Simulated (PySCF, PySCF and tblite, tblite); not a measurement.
**C9H13N: conformers and averaged spectra**

Aim: find the conformers of C9H13N (`CC(C)c1ccccc1N`), weigh them, and average their properties.

Computed with tblite 0.8.0 (tight binding) and PySCF 2.14.0 (DFT, with response routines of our own); each step states its level. Atoms count from 0 throughout.

### 1 The starting structure

23 atoms, charge 0, multiplicity 1; geometry from: MMFF94s geometry.

Bonds of the start (Å): C0–C1 1.53, C0–H10 1.09, C0–H11 1.10, C0–H12 1.11, C1–C2 1.54, C1–C3 1.53, C1–H13 1.09, C2–H14 1.11, C2–H15 1.10, C2–H16 1.09, C3–C4 1.43, C3–C8 1.40, C4–C5 1.39, C4–H17 1.09, C5–C6 1.39, C5–H18 1.09, C6–C7 1.39, C6–H19 1.09, C7–C8 1.41, C7–H20 1.08, C8–N9 1.39, N9–H21 1.01, N9–H22 1.02.

### 2 GFN2-xTB relaxation, conformer 1

The job: settings as JSON, then the geometry in Å.

```
{"job": {"xc": "GFN2-xTB", "basis": "xTB", "kind": "relax"}, "charge": 0, "multiplicity": 1}
C     -2.113600     0.608900     0.719800
C     -1.344000    -0.203100    -0.317500
C     -1.864300    -1.649000    -0.355300
C      0.158100    -0.093000    -0.044600
C      0.781900    -1.009100     0.853100
C      2.148100    -0.948000     1.099100
C      2.928700     0.025900     0.479200
C      2.332000     0.947500    -0.369700
C      0.949000     0.914900    -0.618200
N      0.414200     1.856300    -1.493100
H     -1.811900     1.659800     0.712300
H     -1.976900     0.224700     1.738000
H     -3.200500     0.584700     0.514000
H     -1.540800     0.201400    -1.306300
H     -2.913900    -1.643400    -0.710500
H     -1.869200    -2.125400     0.637100
H     -1.281700    -2.257800    -1.042600
H      0.205700    -1.784700     1.349100
H      2.611100    -1.659400     1.785000
H      4.002600     0.070900     0.673000
H      2.945200     1.703300    -0.844300
H     -0.580200     1.991400    -1.569600
H      1.015500     2.610100    -1.827500
```

Launch:

```console
> OMP_NUM_THREADS=1 python ens_run.py task.json out
```

The driver reads the study from task.json and runs its stages one after another.

What it wrote:

```text
step      E/eV     max force
  0    -783.93342    1.430
  1    -783.98954    0.529
  2    -784.00552    0.321
  3    -784.01888    0.193
  4    -784.02556    0.179
  5    -784.02986    0.205
  6    -784.03503    0.237
  7    -784.04112    0.212
  8    -784.04590    0.168
  9    -784.04886    0.128
 10    -784.05104    0.115
 11    -784.05309    0.089
 12    -784.05472    0.096
 13    -784.05556    0.060
 14    -784.05609    0.050
 15    -784.05661    0.051
 16    -784.05713    0.051
 17    -784.05753    0.038
 18    -784.05753    0.038
 19    -784.05770    0.037
 20    -784.05802    0.035
 21    -784.05814    0.036
 22    -784.05840    0.038
 23    -784.05860    0.034
 24    -784.05883    0.036
 25    -784.05904    0.035
 26    -784.05924    0.033
 27    -784.05945    0.031
 28    -784.05972    0.040
 29    -784.06001    0.041
 30    -784.06024    0.033
 31    -784.06037    0.024
 32    -784.06044    0.018
 33    -784.06050    0.016
 34    -784.06054    0.013
 35    -784.06057    0.011
 36    -784.06060    0.012
 37    -784.06063    0.012
 38    -784.06066    0.012
 39    -784.06068    0.009
 40    -784.06070    0.008
 41    -784.06071    0.008
 42    -784.06073    0.010
 43    -784.06074    0.008
 44    -784.06075    0.007
 45    -784.06077    0.008
 46    -784.06078    0.008
 47    -784.06079    0.009
 48    -784.06081    0.008
 49    -784.06082    0.009
 50    -784.06083    0.010
 51    -784.06085    0.008
 52    -784.06086    0.008
 53    -784.06087    0.007
 54    -784.06087    0.006
 55    -784.06088    0.006
 56    -784.06089    0.006
 57    -784.06089    0.006
 58    -784.06090    0.005
 59    -784.06090    0.005
 60    -784.06091    0.005
 61    -784.06091    0.005
 62    -784.06092    0.006
 63    -784.06093    0.006
 64    -784.06093    0.006
 65    -784.06094    0.006
 66    -784.06095    0.006
 67    -784.06096    0.007
 68    -784.06097    0.007
 69    -784.06097    0.005
 70    -784.06098    0.005
 71    -784.06098    0.005
 72    -784.06098    0.004
```

The energy fell by 0.128 eV, and the atoms moved 0.06 Å (root mean square).

**GFN2-xTB relaxation, conformer 2**

The job: settings as JSON, then the geometry in Å.

```
{"job": {"xc": "GFN2-xTB", "basis": "xTB", "kind": "relax"}, "charge": 0, "multiplicity": 1}
C     -1.916500     0.608200    -1.244100
C     -1.204900    -0.560800    -0.594500
C     -1.978200    -1.147400     0.597200
C      0.250300    -0.240700    -0.247400
C      1.240900    -0.976600    -0.930700
C      2.596200    -0.777500    -0.702000
C      3.002000     0.154800     0.245000
C      2.045700     0.884600     0.952400
C      0.669800     0.703300     0.712800
N     -0.221000     1.454700     1.478200
H     -2.081800     1.450500    -0.564600
H     -2.916100     0.294600    -1.599100
H     -1.366200     0.983300    -2.096300
H     -1.188600    -1.362300    -1.345500
H     -2.970700    -1.491300     0.259400
H     -2.167800    -0.413400     1.400300
H     -1.456900    -1.991800     1.039300
H      0.953900    -1.720200    -1.683300
H      3.340400    -1.347600    -1.244400
H      4.062000     0.312300     0.455600
H      2.371300     1.605000     1.696400
H      0.134200     2.164400     2.106300
H     -1.202900     1.440900     1.319100
```

What it wrote:

```text
step      E/eV     max force
  0    -783.89962    1.014
  1    -783.94405    0.424
  2    -783.95812    0.276
  3    -783.97222    0.215
  4    -783.97812    0.170
  5    -783.98195    0.143
  6    -783.98532    0.180
  7    -783.98847    0.160
  8    -783.99097    0.154
  9    -783.99322    0.152
 10    -783.99610    0.168
 11    -783.99999    0.179
 12    -784.00388    0.155
 13    -784.00754    0.126
 14    -784.00954    0.091
 15    -784.01102    0.088
 16    -784.01209    0.119
 17    -784.01280    0.059
 18    -784.01319    0.040
 19    -784.01319    0.040
 20    -784.01336    0.038
 21    -784.01382    0.040
 22    -784.01398    0.039
 23    -784.01440    0.046
 24    -784.01472    0.045
 25    -784.01499    0.037
 26    -784.01519    0.037
 27    -784.01542    0.038
 28    -784.01570    0.043
 29    -784.01601    0.041
 30    -784.01625    0.033
 31    -784.01643    0.032
 32    -784.01657    0.027
 33    -784.01670    0.030
 34    -784.01681    0.031
 35    -784.01691    0.023
 36    -784.01699    0.019
 37    -784.01707    0.018
 38    -784.01717    0.022
 39    -784.01727    0.022
 40    -784.01738    0.023
 41    -784.01748    0.020
 42    -784.01756    0.022
 43    -784.01766    0.024
 44    -784.01779    0.028
 45    -784.01793    0.029
 46    -784.01807    0.027
 47    -784.01819    0.027
 48    -784.01832    0.027
 49    -784.01847    0.028
 50    -784.01860    0.028
 51    -784.01871    0.026
 52    -784.01881    0.026
 53    -784.01891    0.027
 54    -784.01900    0.019
 55    -784.01905    0.013
 56    -784.01908    0.010
 57    -784.01910    0.009
 58    -784.01911    0.007
 59    -784.01912    0.005
 60    -784.01913    0.005
 61    -784.01914    0.006
 62    -784.01914    0.006
 63    -784.01915    0.005
 64    -784.01915    0.007
 65    -784.01916    0.008
 66    -784.01917    0.006
 67    -784.01917    0.005
 68    -784.01918    0.005
 69    -784.01918    0.005
 70    -784.01919    0.005
 71    -784.01919    0.004
```

The energy fell by 0.120 eV, and the atoms moved 0.08 Å (root mean square).

### 3 Shieldings, conformer 1: B3LYP/pcSseg-1 in chloroform

The job: settings as JSON, then the geometry in Å.

```
{"job": {"xc": "B3LYP", "basis": "pcSseg-1", "solvent": "chloroform", "kind": "nmr", "pop": true}, "charge": 0, "multiplicity": 1}
C     -2.101829     0.620739     0.708251
C     -1.329642    -0.205460    -0.326844
C     -1.852733    -1.642015    -0.348107
C      0.155458    -0.120149    -0.044707
C      0.772261    -1.000845     0.830057
C      2.129135    -0.936946     1.095866
C      2.899682     0.029098     0.475408
C      2.304149     0.931222    -0.382438
C      0.935525     0.881922    -0.644518
N      0.393336     1.783346    -1.551157
H     -1.762128     1.654963     0.718815
H     -1.947619     0.207440     1.702753
H     -3.167971     0.608913     0.489644
H     -1.511240     0.212908    -1.322622
H     -2.867204    -1.658636    -0.741960
H     -1.876080    -2.070692     0.650413
H     -1.225634    -2.264859    -0.981533
H      0.184118    -1.762392     1.318198
H      2.579730    -1.639836     1.780406
H      3.961151     0.088814     0.666310
H      2.899386     1.696474    -0.862411
H     -0.567279     2.045915    -1.404301
H      0.990675     2.567062    -1.765091
```

What it wrote:

```text
coarse grid: 18896 points
cycle   1  E = -405.3422518011  dE =  1.457e+00  |g| = 5.790e-01  |ddm| = 4.596e+00
cycle   2  E = -405.3233915702  dE =  1.886e-02  |g| = 6.518e-01  |ddm| = 1.252e+00
cycle   3  E = -405.4312923487  dE = -1.079e-01  |g| = 6.237e-02  |ddm| = 6.320e-01
cycle   4  E = -405.4318184408  dE = -5.261e-04  |g| = 4.161e-02  |ddm| = 9.936e-02
cycle   5  E = -405.4322705329  dE = -4.521e-04  |g| = 8.169e-03  |ddm| = 5.077e-02
cycle   6  E = -405.4322857042  dE = -1.517e-05  |g| = 3.281e-03  |ddm| = 1.064e-02
cycle   7  E = -405.4322882451  dE = -2.541e-06  |g| = 3.289e-04  |ddm| = 3.034e-03
final grid: 181704 points
cycle   8  E = -405.5124180850  dE = -6.473e-05  |g| = 8.243e-03  |ddm| = 6.453e-02
cycle   9  E = -405.5124136074  dE =  4.478e-06  |g| = 9.336e-03  |ddm| = 1.686e-02
cycle  10  E = -405.5124354194  dE = -2.181e-05  |g| = 5.547e-04  |ddm| = 8.562e-03
cycle  11  E = -405.5124354799  dE = -6.053e-08  |g| = 2.540e-04  |ddm| = 7.777e-04
cycle  12  E = -405.5124354946  dE = -1.472e-08  |g| = 5.788e-05  |ddm| = 2.664e-04
cycle  13  E = -405.5124354952  dE = -5.831e-10  |g| = 2.933e-05  |ddm| = 8.667e-05
converged SCF energy = -405.5124354952

GIAO shielding tensors (ppm)
atom      isotropic    diamagn.    paramagn.     s11        s22        s33       span
  0 C      154.989     246.873     -91.884    140.509    145.093    179.365     38.857
  1 C      150.024     244.340     -94.316    141.309    153.493    155.270     13.961
  2 C      157.835     246.589     -88.753    141.059    151.593    180.853     39.795
  3 C       42.689     261.628    -218.939    -28.824     -4.454    161.345    190.170
  4 C       51.100     251.816    -200.717    -58.089     36.908    174.479    232.569
  5 C       59.277     253.770    -194.492    -47.051     53.728    171.154    218.205
  6 C       49.568     254.466    -204.898    -60.822     39.313    170.213    231.035
  7 C       62.689     254.192    -191.503    -27.036     60.468    154.635    181.671
  8 C       30.460     251.679    -221.219    -58.127      4.260    145.246    203.373
  9 N      189.192     319.718    -130.525    161.612    168.875    237.089     75.477
 10 H       30.609      31.804      -1.195     25.407     30.238     36.184     10.777
 11 H       30.960      31.573      -0.613     27.285     29.979     35.615      8.329
 12 H       30.477      29.825       0.652     26.644     27.396     37.393     10.750
 13 H       29.036      34.404      -5.368     23.885     29.318     33.906     10.021
 14 H       30.377      29.230       1.147     25.896     28.247     36.987     11.090
 15 H       30.265      31.614      -1.350     26.360     29.251     35.184      8.824
 16 H       30.620      31.019      -0.399     26.661     28.376     36.825     10.164
 17 H       24.471      34.923     -10.452     19.990     22.626     30.798     10.808
 18 H       24.922      31.009      -6.087     21.479     25.810     27.476      5.997
 19 H       24.558      29.569      -5.010     21.301     25.549     26.825      5.524
 20 H       24.992      31.500      -6.508     21.076     25.033     28.866      7.791
 21 H       28.086      34.770      -6.684     19.633     29.881     34.746     15.113
 22 H       28.044      31.673      -3.629     20.972     26.697     36.462     15.489
```

Wall time 56 s (1 thread of Arm Neoverse V2, shared host); peak memory 1.3 GiB.

This run: HOMO -5.62 eV, LUMO -0.11 eV; dipole 2.23 D.

### 4 Shieldings, conformer 2: B3LYP/pcSseg-1 in chloroform

The job: settings as JSON, then the geometry in Å.

```
{"job": {"xc": "B3LYP", "basis": "pcSseg-1", "solvent": "chloroform", "kind": "nmr", "pop": false}, "charge": 0, "multiplicity": 1}
C     -1.919285     0.597980    -1.239208
C     -1.195615    -0.580742    -0.577756
C     -1.966600    -1.119550     0.630074
C      0.248763    -0.268377    -0.244198
C      1.237536    -0.946646    -0.944834
C      2.585605    -0.749338    -0.707288
C      2.972946     0.153438     0.266176
C      2.011985     0.846640     0.971396
C      0.649181     0.657236     0.732796
N     -0.253196     1.344267     1.530060
H     -2.109817     1.416004    -0.548400
H     -2.880038     0.267299    -1.629393
H     -1.326126     0.983497    -2.065955
H     -1.174196    -1.384088    -1.323907
H     -2.976568    -1.396081     0.332538
H     -2.028067    -0.390123     1.431597
H     -1.467557    -2.004082     1.019470
H      0.939616    -1.656788    -1.704204
H      3.323111    -1.296247    -1.275106
H      4.019677     0.323365     0.471841
H      2.308787     1.558167     1.730595
H      0.144609     2.123435     2.031897
H     -1.149506     1.547719     1.121886
```

What it wrote:

```text
coarse grid: 18896 points
cycle   1  E = -405.3407605118  dE =  1.458e+00  |g| = 5.773e-01  |ddm| = 4.576e+00
cycle   2  E = -405.3248390553  dE =  1.592e-02  |g| = 6.409e-01  |ddm| = 1.235e+00
cycle   3  E = -405.4294985175  dE = -1.047e-01  |g| = 5.540e-02  |ddm| = 6.170e-01
cycle   4  E = -405.4298527192  dE = -3.542e-04  |g| = 3.951e-02  |ddm| = 8.543e-02
cycle   5  E = -405.4302548404  dE = -4.021e-04  |g| = 8.408e-03  |ddm| = 4.931e-02
cycle   6  E = -405.4302711948  dE = -1.635e-05  |g| = 3.369e-03  |ddm| = 1.320e-02
cycle   7  E = -405.4302739015  dE = -2.707e-06  |g| = 3.593e-04  |ddm| = 3.092e-03
final grid: 181704 points
cycle   8  E = -405.5104807341  dE = -5.651e-05  |g| = 7.944e-03  |ddm| = 5.140e-02
cycle   9  E = -405.5104770339  dE =  3.700e-06  |g| = 8.872e-03  |ddm| = 1.634e-02
cycle  10  E = -405.5104967343  dE = -1.970e-05  |g| = 5.779e-04  |ddm| = 8.642e-03
cycle  11  E = -405.5104967971  dE = -6.287e-08  |g| = 2.828e-04  |ddm| = 9.159e-04
cycle  12  E = -405.5104968158  dE = -1.866e-08  |g| = 6.667e-05  |ddm| = 2.885e-04
cycle  13  E = -405.5104968167  dE = -9.253e-10  |g| = 2.899e-05  |ddm| = 9.441e-05
converged SCF energy = -405.5104968167

GIAO shielding tensors (ppm)
atom      isotropic    diamagn.    paramagn.     s11        s22        s33       span
  0 C      159.305     247.368     -88.062    139.558    155.943    182.414     42.857
  1 C      137.817     243.235    -105.417    118.360    138.492    156.601     38.241
  2 C      162.372     246.587     -84.215    143.094    159.920    184.102     41.008
  3 C       45.457     261.067    -215.610    -29.946      3.965    162.353    192.299
  4 C       45.119     250.664    -205.545    -59.531     47.300    147.587    207.118
  5 C       59.474     254.077    -194.603    -45.330     53.490    170.262    215.592
  6 C       48.700     254.037    -205.337    -63.031     38.599    170.532    233.563
  7 C       61.068     253.911    -192.842    -30.272     61.283    152.195    182.468
  8 C       29.683     250.995    -221.311    -56.340      2.791    142.600    198.940
  9 N      184.208     320.384    -136.176    158.965    169.552    224.106     65.141
 10 H       30.360      32.073      -1.713     25.398     31.145     34.537      9.139
 11 H       30.480      29.625       0.854     26.608     27.654     37.178     10.570
 12 H       30.571      31.099      -0.529     26.648     28.943     36.121      9.473
 13 H       28.922      33.775      -4.854     25.117     27.657     33.991      8.874
 14 H       30.737      29.556       1.181     26.773     28.111     37.327     10.554
 15 H       29.663      31.832      -2.169     23.787     31.244     33.957     10.170
 16 H       30.690      30.712      -0.021     26.778     28.699     36.594      9.816
 17 H       24.574      33.883      -9.309     21.031     23.225     29.467      8.436
 18 H       25.015      30.492      -5.476     21.740     26.044     27.263      5.523
 19 H       24.538      29.460      -4.923     21.417     25.377     26.819      5.402
 20 H       25.048      31.724      -6.676     21.261     24.724     29.159      7.898
 21 H       27.935      32.187      -4.252     20.938     26.661     36.204     15.266
 22 H       27.981      34.979      -6.998     19.370     29.600     34.973     15.603
```

Run time: 53 s. Hardware: 1 thread of Arm Neoverse V2, shared host; peak memory 1.3 GiB.

Key values: HOMO -5.62 eV, LUMO -0.10 eV; dipole 2.11 D.

### 5 Averages: properties at B3LYP/pcSseg-1 in chloroform

The job: settings as JSON, then the geometry in Å.

```
{"job": {"study": "conf", "smiles": "CC(C)c1ccccc1N", "search": {"seed": 9878, "n_embed": 90, "ff_keep": 18, "window": 3.0, "nmax": 10, "temps": [220, 260, 298.15, 340, 380], "t_ref": 298.15, "order": 0.002}, "level": {"nmr": {"xc": "B3LYP", "basis": "pcSseg-1", "solvent": "chloroform"}}, "kind": "conf"}, "charge": 0, "multiplicity": 1}
C     -2.101829     0.620739     0.708251
C     -1.329642    -0.205460    -0.326844
C     -1.852733    -1.642015    -0.348107
C      0.155458    -0.120149    -0.044707
C      0.772261    -1.000845     0.830057
C      2.129135    -0.936946     1.095866
C      2.899682     0.029098     0.475408
C      2.304149     0.931222    -0.382438
C      0.935525     0.881922    -0.644518
N      0.393336     1.783346    -1.551157
H     -1.762128     1.654963     0.718815
H     -1.947619     0.207440     1.702753
H     -3.167971     0.608913     0.489644
H     -1.511240     0.212908    -1.322622
H     -2.867204    -1.658636    -0.741960
H     -1.876080    -2.070692     0.650413
H     -1.225634    -2.264859    -0.981533
H      0.184118    -1.762392     1.318198
H      2.579730    -1.639836     1.780406
H      3.961151     0.088814     0.666310
H      2.899386     1.696474    -0.862411
H     -0.567279     2.045915    -1.404301
H      0.990675     2.567062    -1.765091
```

What it wrote:

```text
conformer  sym    E(xTB)   E(DFT)   G(298.15 K)  weight  dipole/D
    1     C1      0.000    0.000    0.000   0.8198    2.234
    2     C1      0.964    1.051    0.898   0.1802    2.107

mean shielding (ppm) by class
class atoms           220 K      260 K   298.15 K      340 K      380 K
  0 C  0,2          156.886    157.059     157.21    157.356    157.478
  1 C  1            148.718    148.241    147.825     147.42    147.084
  2 C  3             42.985     43.093     43.188     43.279     43.356
  3 C  4              50.46     50.226     50.022     49.824     49.659
  4 C  5             59.298     59.306     59.313     59.319     59.325
  5 C  6             49.475     49.441     49.412     49.383     49.359
  6 C  7             62.516     62.452     62.397     62.343     62.299
  7 C  8             30.377     30.346      30.32     30.294     30.273
  8 N  9            188.659    188.464    188.294    188.129    187.991
  9 H  10,11,12      30.537     30.532     30.527     30.523     30.519
 10 H  13            29.024     29.019     29.016     29.012     29.009
 11 H  17            24.482     24.486      24.49     24.493     24.496
 12 H  18            24.932     24.935     24.939     24.942     24.944
 13 H  19            24.556     24.555     24.555     24.554     24.553
 14 H  20            24.998       25.0     25.002     25.004     25.005
 15 H  21,22         28.054     28.049     28.046     28.042     28.039
```

The search (ETKDG and KDG, MMFF94s, GFN2-xTB) embedded 90 structures, kept 2 distinct ones after the force field and 2 after xTB; 2 were carried on (window 3.0 kcal/mol at the search's own energies). Energies: B3LYP/pcSseg-1 in chloroform with D3(BJ).

The conformers at 298 K:

| no. | group | mirror pair | ΔE xTB | ΔE DFT | ΔG | weight (%) | μ (D) | C0–C1–C3–C4 (°) | C3–C8–N9–H21 (°) | A, B, C (GHz) |
| --- | --- | --- | --- | --- | --- | --- | --- | --- | --- | --- |
| 1 | C1 | yes | 0.00 | 0.00 | 0.00 | 82.0 | 2.23 | 88 | 33 | 2.07, 1.11, 0.83 |
| 2 | C1 | yes | 0.96 | 1.05 | 0.90 | 18.0 | 2.11 | -113 | -166 | 2.24, 1.07, 0.86 |

Energies in kcal/mol. ΔG holds xTB vibrations and rotation, symmetry numbers and mirror pairs.

Weights (%) by temperature:

| no. | 220 K | 260 K | 298 K | 340 K | 380 K |
| --- | --- | --- | --- | --- | --- |
| 1 | 89.3 | 85.4 | 82.0 | 78.7 | 75.9 |
| 2 | 10.7 | 14.6 | 18.0 | 21.3 | 24.1 |

Other ways of weighting, at the same temperature:

| scheme | 1 | 2 | mean μ (D) |
| --- | --- | --- | --- |
| DFT free energy | 82 | 18 | 2.21 |
| DFT energy, symmetry counted | 86 | 14 | 2.22 |
| DFT energy alone | 86 | 14 | 2.22 |
| xTB energy, symmetry counted | 84 | 16 | 2.21 |
| xTB free energy | 80 | 20 | 2.21 |
| lowest conformer only | 100 | 0 | 2.23 |
| equal weights | 50 | 50 | 2.17 |

Shifts against references run at the same level (¹H TMS 31.81, ¹³C TMS 182.6 ppm of shielding), by class of atoms, at 298 K:

| atoms | environment | no. 1 | no. 2 | average |
| --- | --- | --- | --- | --- |
| C8 | aromatic carbon bearing nitrogen | 152.1 | 152.9 | 152.2 |
| C3 | substituted aromatic carbon | 139.9 | 137.1 | 139.4 |
| C6 | aromatic CH | 133.0 | 133.9 | 133.1 |
| C4 | aromatic CH | 131.5 | 137.4 | 132.5 |
| C5 | aromatic CH | 123.3 | 123.1 | 123.2 |
| C7 | aromatic CH | 119.9 | 121.5 | 120.2 |
| C1 | sp3 CH on an aromatic ring | 32.5 | 44.7 | 34.7 |
| C0, C2 | methyl carbon | 26.1 | 21.7 | 25.4 |
| H17 | hydrogen on an aromatic CH | 7.34 | 7.24 | 7.32 |
| H19 | hydrogen on an aromatic CH | 7.26 | 7.28 | 7.26 |
| H18 | hydrogen on an aromatic CH | 6.89 | 6.80 | 6.88 |
| H20 | hydrogen on an aromatic CH | 6.82 | 6.77 | 6.81 |
| H21, H22 | hydrogen on an aniline-type nitrogen | 3.75 | 3.86 | 3.77 |
| H13 | hydrogen on an sp3 CH on an aromatic ring | 2.78 | 2.89 | 2.80 |
| H10, H11, H12 and 3 more | hydrogen on a methyl carbon | 1.26 | 1.40 | 1.29 |
| N9 | aniline-type nitrogen | 189.2 (σ) | 184.2 (σ) | 188.3 (σ) |

Effective distances for nuclear Overhauser effects, ⟨r⁻⁶⟩^(−1/6) over all pairs of two classes (Å): H13···H21 2.37; H17···H18 2.44; H19···H20 2.46; H18···H19 2.48; H20···H21 2.53; H10···H13 2.58; H13···H17 2.80; H10···H17 2.83.

### 6 Summary of results

| quantity | value |
| --- | --- |
| conformers | 2; the first in weight is no. 1 (C1), 82 % at 298 K |
| root-mean-square dipole | 2.21 D |
| averaged ¹³C shifts (B3LYP/pcSseg-1 in chloroform) | 152.2, 139.4, 133.1, 132.5, 123.2, 120.2, 34.7, 25.4 ppm |
| averaged ¹H shifts (B3LYP/pcSseg-1 in chloroform) | 7.32, 7.26, 6.88, 6.81, 3.77, 2.80, 1.29 ppm |

In words: Conformer 1 leads with 82 % at 298 K, and its share goes from 89 % at 220 K to 76 % at 380 K. Among conformers over 5 %, C1 differs by 12.2 ppm, while the average moves by 1.6 ppm from 220 to 380 K. Protons on O, N, S or Se exchange and bind to solvent, so their values hold for the lone molecule only.
